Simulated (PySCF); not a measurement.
**doublet [TiOF2]+ at 6 levels**

Aim: a comparison of 6 runs (U-revPBE/cc-pVDZ, UBHLYP/cc-pVDZ, UM06-L/cc-pVDZ, UPBE/cc-pVDZ, USVWN5/cc-pVDZ, UTPSS/cc-pVDZ) of doublet [TiOF2]+. 

The calculation is run with PySCF 2.14.0.

1 further run of the same task is left out (it didn't finish). Runs told in other sessions of the task aren't counted.

**1. The structure to begin with**

The species is [TiOF2]+ (4 atoms), meant as a doublet with charge +1. SMILES of the parent species: `[O]=[Ti]([F])[F]`. Geometry: a GFN2-xTB relaxation, a rough one for these elements and not checked as a minimum. That shape belongs to the parent species and isn't relaxed for this state.

Bond lengths: O1–Ti2 1.596 Å, Ti2–F3 1.722 Å, Ti2–F4 1.721 Å. Angles: O1–Ti2–F3 111.7°, O1–Ti2–F4 111.8°, F3–Ti2–F4 113.6°.

**2. A single-point energy at U-revPBE/cc-pVDZ (run 1)**

Contents of job.py:

```python
from pyscf import gto, dft

mol = gto.M(
    atom='''
O      0.238219     0.958923     2.768921
Ti    -0.573589    -0.313902     0.156885
F      1.574917    -2.559653    -0.808878
F     -1.239547     1.914652    -2.116928
''',
    max_memory=1860,
    verbose=3,
    basis='cc-pvdz',
    unit='bohr',
    charge=1,
    spin=1,
)

mf = dft.UKS(mol)
mf.xc = 'revpbe'
mf.conv_tol = 1e-10
mf.grids.level = 5
mf.kernel()
if not mf.converged:
    mf = mf.newton().run(mf.mo_coeff, mf.mo_occ)

e_tot = mf.e_tot
print(f'total energy: {e_tot:.8f} hartree')
```

Command:

```sh
OMP_NUM_THREADS=1 python job.py
```

Log:

```text
WARN: HOMO -0.456995876628497 >= LUMO -0.456995876628496

converged SCF energy = -1123.99364511798  <S^2> = 0.75713008  2S+1 = 2.0071174
total energy: -1123.99364512 hartree
```

Run time: 33 s. Hardware: 1 thread of Arm Neoverse V1, shared host; peak memory 0.43 GiB.

**3. The energy at UBHLYP/cc-pVDZ (run 2)**

Contents of run.py:

```python
from pyscf import gto, dft

mol = gto.M(
    atom='''
O      0.126060     0.507440     1.465250
Ti    -0.303530    -0.166110     0.083020
F      0.833410    -1.354510    -0.428040
F     -0.655940     1.013190    -1.120230
''',
    verbose=3,
    max_memory=1860,
    charge=1,
    spin=1,
    basis='cc-pvdz',
)

mf = dft.UKS(mol)
mf.xc = 'bhandhlyp'
mf.conv_tol = 1e-10
mf.grids.level = 5
mf.kernel()
if not mf.converged:
    mf = mf.newton().run(mf.mo_coeff, mf.mo_occ)

e_final = mf.e_tot
print('Final energy', e_final)
```

Command:

```sh
OMP_NUM_THREADS=1 python run.py
```

Log:

```text
WARN: HOMO -0.504597891013429 >= LUMO -0.504597891013431

converged SCF energy = -1123.96212739681  <S^2> = 0.75990908  2S+1 = 2.0098847
Final energy -1123.9621273968082
```

Run time: 91 s. Hardware: 1 thread of Arm Neoverse V1, shared host; peak memory 0.44 GiB.

Runs 3 to 5 aren't shown in full; the table further down has their settings and results.

**4. A single-point energy at UTPSS/cc-pVDZ (run 6)**

Contents of job.py:

```python
from pyscf import gto, dft

mol = gto.Mole()
mol.atom = 'O 0.126060 0.507440 1.465250; Ti -0.303530 -0.166110 0.083020; F 0.833410 -1.354510 -0.428040; F -0.655940 1.013190 -1.120230'
mol.basis = 'cc-pvdz'
mol.max_memory = 1860
mol.verbose = 3
mol.spin = 1
mol.charge = 1
mol.build()

calc0 = dft.UKS(mol)
calc0.xc = 'tpss'
calc0.grids.level = 5
calc0.conv_tol = 1e-10
calc0.kernel()
if not calc0.converged:
    calc0 = calc0.newton().run(calc0.mo_coeff, calc0.mo_occ)

e_tot = calc0.e_tot
print('E(%s) = %.9f' % ('TPSS', e_tot))
```

Command:

```sh
OMP_NUM_THREADS=1 python job.py
```

Log:

```text
converged SCF energy = -1124.2406721529  <S^2> = 0.75735267  2S+1 = 2.0073392
E(TPSS) = -1124.240672153
```

Run time: 79 s. Hardware: 1 thread of Arm Neoverse V1, shared host; peak memory 0.48 GiB.

**5. The series**

| run | level | energy (Eh) | HOMO energy (eV) | LUMO energy (eV) | ⟨S²⟩ | wall time |
| --- | --- | --- | --- | --- | --- | --- |
| 1 | U-revPBE/cc-pVDZ | -1123.993645 | -16.30 | -15.56 | 0.757 | 33 s |
| 2 | UBHLYP/cc-pVDZ | -1123.962127 | -20.04 | -13.51 | 0.760 | 91 s |
| 3 | UM06-L/cc-pVDZ | -1124.120606 | -16.73 | -15.37 | 0.762 | 76 s |
| 4 | UPBE/cc-pVDZ | -1123.698996 | -16.37 | -15.69 | 0.757 | 32 s |
| 5 | USVWN5/cc-pVDZ | -1120.354159 | -16.53 | -16.24 | 0.757 | 20 s |
| 6 | UTPSS/cc-pVDZ | -1124.240672 | -16.50 | -15.46 | 0.757 | 79 s |

**6. What came out**

| quantity | value |
| --- | --- |
| run 6: total energy | -1124.24067 Eh |
| run 6: HOMO energy (highest over α and β) | -16.50 eV |
| run 6: LUMO energy (lowest over α and β) | -15.46 eV |
| run 6: ⟨S²⟩ | 0.757 |

In words: Totals of different functionals can't be ranked against each other. All runs together took 5.5 min, the longest 91 s.
